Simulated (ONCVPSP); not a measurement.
# An ONCV potential for chlorine, from input to tests

Task: generate the file, and judge it by its errors in other configurations, its logarithmic derivatives, its ghosts and its cutoff.

Program: ONCVPSP 4.0.1.1 (patched build). Reference atom: LDA (Perdew-Wang 92), scalar-relativistic, spherical and spin-unpolarised. All values are calculated.

## Step 1: Starting point

The settings as typed:

- element: chlorine (Cl, Z = 17)
- type: optimised norm-conserving Vanderbilt (ONCV)
- frozen core: [He]
- valence charge: 15
- reference configuration: 2s2 2p6 3s2 3p5
- partial waves: 2s+3s: rc 0.65 bohr, ncon 4, nbas 7, qcut 18.6 1/bohr, 2 projectors; 2p+3p: rc 0.65 bohr, ncon 5, nbas 9, qcut 20.4 1/bohr, 2 projectors; d scattering state at 0.33 Ha: rc 0.55 bohr, ncon 3, nbas 6, qcut 15.4 1/bohr, local
- local potential: the d channel
- core correction: Teter function, fcfact 3, rcfact 1.65

The nodes and maxima of the atom's own shells, from an earlier all-electron run, set the scale for the radii.

All-electron outer shells of the reference configuration (LDA (PZ), scalar-relativistic, ld1.x):

```json
{"shell": "1s", "level (eV)": "-2741.96", "outermost node (bohr)": "–", "outermost maximum (bohr)": "0.06"}
{"shell": "2s", "level (eV)": "-251.73", "outermost node (bohr)": "0.12", "outermost maximum (bohr)": "0.36"}
{"shell": "2p", "level (eV)": "-191.63", "outermost node (bohr)": "–", "outermost maximum (bohr)": "0.30"}
{"shell": "3s", "level (eV)": "-20.69", "outermost node (bohr)": "0.56", "outermost maximum (bohr)": "1.27"}
{"shell": "3p", "level (eV)": "-8.70", "outermost node (bohr)": "0.53", "outermost maximum (bohr)": "1.43"}
```

## Step 2: The generation run

Cl.dat

```
# ATOM AND REFERENCE CONFIGURATION
# atsym  z   nc   nv     iexc    psfile
  Cl 17.00    1    4  -001012      upf
#
#   n    l    f
    1    0    2.00
    2    0    2.00
    2    1    6.00
    3    0    2.00
    3    1    5.00
#
# PSEUDOPOTENTIAL AND OPTIMIZATION
# lmax
    2
#
#   l,   rc,      ep,       ncon, nbas, qcut
    0    0.65    0.00    4    7   18.60
    1    0.65    0.00    5    9   20.40
    2    0.55    0.33    3    6   15.40
#
# LOCAL POTENTIAL
# lloc, lpopt,  rc(5),   dvloc0
    2    5    0.55    0.00
#
# VANDERBILT-KLEINMAN-BYLANDER PROJECTORs
# l, nproj, debl
    0    2    0.50
    1    2    2.30
    2    0    2.40
#
# MODEL CORE CHARGE
# icmod, fcfact, rcfact
    3    3.00    1.65
#
# LOG DERIVATIVE ANALYSIS
# epsh1, epsh2, depsh
  -11.00    5.00    0.04
#
# OUTPUT GRID
# rlmax, drl
    6.00    0.01
#
# TEST CONFIGURATIONS
# ncnf
    4
# nvcnf
#   n    l    f
    4
    2    0    2.00
    2    1    6.00
    3    0    2.00
    3    1    4.00
#
    4
    2    0    2.00
    2    1    6.00
    3    0    2.00
    3    1    3.00
#
    4
    2    0    2.00
    2    1    6.00
    3    0    2.00
    3    1    2.00
#
    4
    2    0    1.00
    2    1    6.00
    3    0    2.00
    3    1    5.00
#
```

Started as:

```
$ oncvpsp.x < Cl.dat > Cl.out
```

The output, Cl.out (without the consistency checks and plot data):

```text
ONCVPSP  (Optimized Norm-Conservinng Vanderbilt PSeudopotential)
scalar-relativistic version 4.0.1.1, modified

#   n    l    f        energy (Ha)
    1    0    2.00    -1.0076402E+02
    2    0    2.00    -9.2505545E+00
    2    1    6.00    -7.0420529E+00
    3    0    2.00    -7.6043264E-01
    3    1    5.00    -3.1977735E-01

Reference configufation results
  iterations    21
  all-electron total energy (Ha)   -4.60117130D+02

Begin loop to  construct optimized pseudo wave functions
and semi-local pseudopoentials for all angular momenta

Calculating optimized projector #   1

 for l=   0

    Fraction of norm inside rc  0.865741
    Optimizing pswf for qcut=  18.60 a_B^-1,  ecut= 173.00 Ha
    Residual kinetic energy error=  3.77D-06 Ha

    Energy error per electron        Cutoff
         Ha          eV             Ha
         0.01000     0.27211       88.55
         0.00100     0.02721      121.25
         0.00010     0.00272      145.63
         0.00001     0.00027      163.09

Calculating optimized projector #   2

 for l=   0

    Fraction of norm inside rc  0.047526
    Optimizing pswf for qcut=  18.60 a_B^-1,  ecut= 173.00 Ha
    Residual kinetic energy error=  3.84D-06 Ha

    Energy error per electron        Cutoff
         Ha          eV             Ha
         0.01000     0.27211       38.77
         0.00100     0.02721      108.84
         0.00010     0.00272      140.04
         0.00001     0.00027      162.56

Calculating optimized projector #   1

 for l=   1

    Fraction of norm inside rc  0.884056
    Optimizing pswf for qcut=  20.40 a_B^-1,  ecut= 208.03 Ha
    Residual kinetic energy error=  2.33D-04 Ha

    Energy error per electron        Cutoff
         Ha          eV             Ha
         0.01000     0.27211      161.86
         0.00100     0.02721      189.93
         0.00010     0.00272      325.27
         0.00001     0.00027      610.03

Calculating optimized projector #   2

 for l=   1

    Fraction of norm inside rc  0.034849
    Optimizing pswf for qcut=  20.40 a_B^-1,  ecut= 208.03 Ha
    Residual kinetic energy error=  6.74D-05 Ha

    Energy error per electron        Cutoff
         Ha          eV             Ha
         0.01000     0.27211      135.11
         0.00100     0.02721      173.10
         0.00010     0.00272      203.10
         0.00001     0.00027      390.75

   Wellstate for l =  2  n =  3
     eigenvalue =   0.3300
     asymptotic potential =   0.8300
     half-point radius =  4.3600

Calculating optimized projector #   1

 for l=   2

    Fraction of norm inside rc  0.007105
    Optimizing pswf for qcut=  15.40 a_B^-1,  ecut= 118.51 Ha
    Residual kinetic energy error=  7.39D-05 Ha

    Energy error per electron        Cutoff
         Ha          eV             Ha
         0.01000     0.27211       36.60
         0.00100     0.02721       75.21
         0.00010     0.00272      112.57
         0.00001     0.00027      361.87

Construct Vanderbilt / Kleinmman-Bylander projectors

B matrix Hermiticity error, ll=   0
   1   2    1.7946E-03

  Orthonormal projector coefficients  3.7849E+01  8.5703E+00

B matrix Hermiticity error, ll=   1
   1   2    1.0791E-03

  Orthonormal projector coefficients -2.0949E+01 -3.6184E+00

Model core correction analysis
  based on d2Exc/dn_idn_j

d2excae - all-electron derivatives

   -1.010034D-01   -9.362484D-02   -8.379078D-03   -5.215925D-03
   -9.362565D-02   -1.043543D-01   -8.330057D-03   -6.330213D-03
   -8.379300D-03   -8.330270D-03   -3.321812D-02   -2.801465D-02
   -5.216092D-03   -6.330437D-03   -2.801527D-02   -2.604452D-02

d2excps - pseudofunction derivatives with no core correction

   -1.005279D-01   -1.021093D-01   -8.646861D-03   -6.089738D-03
   -1.021091D-01   -1.095266D-01   -9.011714D-03   -6.626931D-03
   -8.647132D-03   -9.012001D-03   -3.326373D-02   -2.808915D-02
   -6.089951D-03   -6.627219D-03   -2.808977D-02   -2.606317D-02

rms 2nd derivative error    3.295115E-03

rmatch, rhocmatch    0.1481  269.3018

Teter function model core charge with specified parameters

d2excps - pseudofunction derivatives with core correction

   -9.474752D-02   -9.728950D-02   -8.002730D-03   -5.717582D-03
   -9.728929D-02   -1.046109D-01   -8.486101D-03   -6.255785D-03
   -8.002864D-03   -8.486310D-03   -3.319170D-02   -2.804833D-02
   -5.717736D-03   -6.256012D-03   -2.804896D-02   -2.603492D-02

rms 2nd derivative error    2.044869E-03

Pseudoatom total energy -180.491771

Diagnostic tests using Vanderbilt-Kleinman-Bylander pseudopotentials
  1 or more projectors used as specified by nproj input data

   l    rcore       rmatch      e in        delta e   norm test  slope test

   0   0.6530446   0.6728724  -9.2505545  -0.0000223   1.0002911   1.0003163
   0   0.6530446   0.6728724  -0.7604326   0.0000782   1.0001832   1.0001568

   1   0.6530446   0.6728724  -7.0420529  -0.0001277   1.0002954   1.0003451
   1   0.6530446   0.6728724  -0.3197774   0.0000659   1.0001988   1.0002021

   2   0.5523309   0.5691009   0.3300000  -0.0000472   0.9999999   0.9999999

 Testing for bound ghosts
   n   l    E NL Schr. Eq   E Basis Diag.   E Cutoff

   1   0       -9.250577       -9.250288    442.91
   2   0       -0.760354       -0.034820    442.91

   2   1       -7.042181       -7.041784    927.84
   3   1       -0.319711        0.595919    927.84

 Testing for highly-localized positive-energy ghosts
       l    <radius>/rc     E Basis Diag.   E Cutoff

Test configuration 0

   n   l     f        eae           eps        diff
   1   0  2.0000 -100.76402310
   2   0  2.0000   -9.25055455   -9.25057681   -2.23D-05
   2   1  6.0000   -7.04205294   -7.04218066   -1.28D-04
   3   0  2.0000   -0.76043264   -0.76035443    7.82D-05
   3   1  5.0000   -0.31977735   -0.31971150    6.59D-05

    Total energies and differences
      AE_ref= -4.60117130D+02  AE_tst= -4.60117130D+02  dif=  0.00D+00
      PS_ref= -1.80491771D+02  PS_tst= -1.80491771D+02  dif=  2.56D-13
      PSP excitation error= -2.56D-13

Test configuration 1

   n   l     f        eae           eps        diff
   1   0  2.0000 -101.24470841
   2   0  2.0000   -9.72090629   -9.72091696   -1.07D-05
   2   1  6.0000   -7.51365095   -7.51307821    5.73D-04
   3   0  2.0000   -1.17825660   -1.17817378    8.28D-05
   3   1  4.0000   -0.71696583   -0.71684222    1.24D-04

    Total energies and differences
      AE_ref= -4.60117130D+02  AE_tst= -4.59603778D+02  dif=  5.13D-01
      PS_ref= -1.80491771D+02  PS_tst= -1.79978465D+02  dif=  5.13D-01
      PSP excitation error=  4.64D-05

Test configuration 2

   n   l     f        eae           eps        diff
   1   0  2.0000 -101.81734296
   2   0  2.0000  -10.27348104  -10.27354524   -6.42D-05
   2   1  6.0000   -8.06855908   -8.06680750    1.75D-03
   3   0  2.0000   -1.64897966   -1.64889609    8.36D-05
   3   1  3.0000   -1.16732224   -1.16708912    2.33D-04

    Total energies and differences
      AE_ref= -4.60117130D+02  AE_tst= -4.58665684D+02  dif=  1.45D+00
      PS_ref= -1.80491771D+02  PS_tst= -1.79040470D+02  dif=  1.45D+00
      PSP excitation error=  1.45D-04

Test configuration 3

   n   l     f        eae           eps        diff
   1   0  2.0000 -102.47353761
   2   0  2.0000  -10.89837443  -10.89854376   -1.69D-04
   2   1  6.0000   -8.69703485   -8.69354206    3.49D-03
   3   0  2.0000   -2.16254573   -2.16245027    9.55D-05
   3   1  2.0000   -1.66166094   -1.66122982    4.31D-04

    Total energies and differences
      AE_ref= -4.60117130D+02  AE_tst= -4.57254675D+02  dif=  2.86D+00
      PS_ref= -1.80491771D+02  PS_tst= -1.77629682D+02  dif=  2.86D+00
      PSP excitation error=  3.66D-04

Test configuration 4

   n   l     f        eae           eps        diff
   1   0  2.0000 -102.46954361
   2   0  1.0000  -10.50162445  -10.52151609   -1.99D-02
   2   1  6.0000   -8.34673217   -8.35496815   -8.24D-03
   3   0  2.0000   -1.28925812   -1.29040086   -1.14D-03
   3   1  5.0000   -0.80434288   -0.80434481   -1.93D-06

    Total energies and differences
      AE_ref= -4.60117130D+02  AE_tst= -4.50252523D+02  dif=  9.86D+00
      PS_ref= -1.80491771D+02  PS_tst= -1.70616544D+02  dif=  9.88D+00
      PSP excitation error= -1.06D-02
```

It took 2.4 s on 1 thread of AMD EPYC 9R45, shared host.

Partial waves on a coarse radial grid (AE all-electron, PS pseudo):

```
r (bohr)    2s AE   2s PS
   0.032  -0.6806  0.1847
   0.065  -0.6659  0.3737
   0.098  -0.3367  0.5594
   0.130   0.0777  0.7339
   0.162   0.4838  0.8996
   0.195   0.8446  1.0572
   0.228   1.1281  1.1965
   0.260   1.3275  1.3097
   0.292   1.4596  1.3977
   0.325   1.5358  1.4597
   0.358   1.5625  1.4917
   0.390   1.5512  1.4945
   0.422   1.5126  1.4724
   0.455   1.4515  1.4265
   0.488   1.3758  1.3623
   0.520   1.2936  1.2873
   0.552   1.2065  1.2040
   0.585   1.1149  1.1141
   0.618   1.0239  1.0236
   0.650   0.9380  0.9377
   0.682   0.8555  0.8553
   0.715   0.7750  0.7748
   0.748   0.6996  0.6994
   0.780   0.6316  0.6314
   0.812   0.5686  0.5685
   0.845   0.5090  0.5088
```

Densities times 4π (e/bohr³); a dash where the program caps the true core:

```
r (bohr)  pseudo valence  true core  model core
   0.032           89.66          –       764.7
   0.098           188.5       1337         482
   0.162           283.7      174.1       188.8
   0.228           298.4      20.62        38.2
   0.292           239.3      2.706       3.201
   0.358           157.8     0.3392    0.009758
   0.422           94.83    0.04587     0.01425
   0.488           54.27   0.005966   4.952e-05
   0.552           31.89  0.0008374   0.0006219
   0.618           18.85  0.0001104   8.452e-06
   0.682           11.83  1.558e-05   5.876e-05
   0.748           7.933  2.116e-06           0
   0.812           5.937  3.195e-07           0
```

## Step 3: Transferability, from the output's test configurations

Excitation and ionisation energies from 2s2 2p6 3s2 3p5, with the error of the potential.

| valence configuration | charge | ΔE all-electron (eV) | error AE − PS (meV) |
| --- | --- | --- | --- |
| 2s2 2p6 3s2 3p4 | +1 | 13.969 | +1.3 |
| 2s2 2p6 3s2 3p3 | +2 | 39.496 | +3.9 |
| 2s2 2p6 3s2 3p2 | +3 | 77.891 | +10.0 |
| 2s1 2p6 3s2 3p5 | +1 | 268.430 | -288 |

## Step 4: Does it scatter like the atom?

Taken from the files of the generation run. The phase is arctan(r·R′/R) of the radial function R, unwrapped, with energies in Ha. A pole is an energy at which the radial function vanishes at the test radius. The pseudo phase is shifted by a multiple of π to meet the all-electron one at the reference energy. Levels narrower than the energy grid can be missing from the poles. The last column is the largest difference on the grid between −0.5 and +0.5 Ha.

```tsv
channel	radius (bohr)	reference (Ha)	poles AE	poles PS	window around the reference with phases within 0.05 rad (Ha)	largest difference near zero (rad)
s	0.66	-0.76	-5.42	-5.42	the whole range	0.000
p	0.66	-0.32	-4.35	-4.35	the whole range	0.000
d	0.56	0.33	none	none	the whole range	0.000
```

Phases (rad) along the scan:

```
E (Ha)    d AE    d PS   s AE   s PS
-10.96   1.061   1.062  2.273  2.273
-10.08   1.039   1.040  2.051  2.051
 -9.20   1.014   1.015  1.897  1.897
 -8.32   0.987   0.988  1.786  1.786
 -7.44   0.956   0.957  1.703  1.703
 -6.56   0.921   0.921  1.638  1.638
 -5.68   0.881   0.882  1.585  1.585
 -4.80   0.836   0.837  1.539  1.539
 -3.92   0.784   0.785  1.499  1.499
 -3.04   0.725   0.725  1.462  1.462
 -2.16   0.656   0.656  1.427  1.427
 -1.28   0.576   0.576  1.393  1.393
 -0.40   0.483   0.483  1.358  1.358
  0.48   0.376   0.376  1.323  1.323
  1.36   0.254   0.255  1.285  1.285
  2.24   0.119   0.120  1.244  1.244
  3.12  -0.027  -0.026  1.198  1.198
  4.00  -0.178  -0.176  1.145  1.145
  4.88  -0.329  -0.326  1.084  1.084
```

## Step 5: Plane-wave cutoff and ghosts

From the same output: the cutoffs (Ha) at which the residual kinetic energy of the hardest occupied pseudo-wave falls to 1 and 0.1 mHa per electron are 190 Ha and 325 Ha.

The program's own ghost test: no bound ghost flagged; no localised positive-energy state flagged.

Cutoff (Ha) at which the first wave of each channel reaches a given error (Ha per electron):

```
  error      s      p      d
1.0e-02   88.6  161.9   36.6
3.2e-03  107.1  177.1   55.4
1.0e-03  121.3  189.9   75.2
3.2e-04  134.6  204.0   94.6
1.0e-04  145.6  325.3  112.6
3.2e-05  155.1  552.0  150.3
1.0e-05  163.1  610.0  361.9
```

## Step 6: Summary of results

| quantity | value |
| --- | --- |
| cutoffs for 1 and 0.1 mHa per electron, occupied waves | 190 Ha and 325 Ha |
| bound ghosts | none found |
| GHOST(+) flags | none at low energy |
| largest test error (AE − PS) | -288 meV, for 2s1 2p6 3s2 3p5 |
| largest phase difference near zero energy, channels read | 0.000 rad |
| rms error of d²Exc/dn², without and with the model core | 3.30 and 2.04 mHa |

**Reading.** By total energies transferability is fair for so large an energy: the largest error is 288 meV on 268.4 eV, for 2s1 2p6 3s2 3p5. That test lies far up in energy; among those under 40 eV, nearer to bonding, the largest error is 3.9 meV. The potential is very hard: the looser tolerance needs 190 Ha. It is free of bound ghosts as far as tested. Near zero energy the phases of the channels with partial waves agree within 0.001 rad. All of this concerns the isolated atom, not yet a solid.
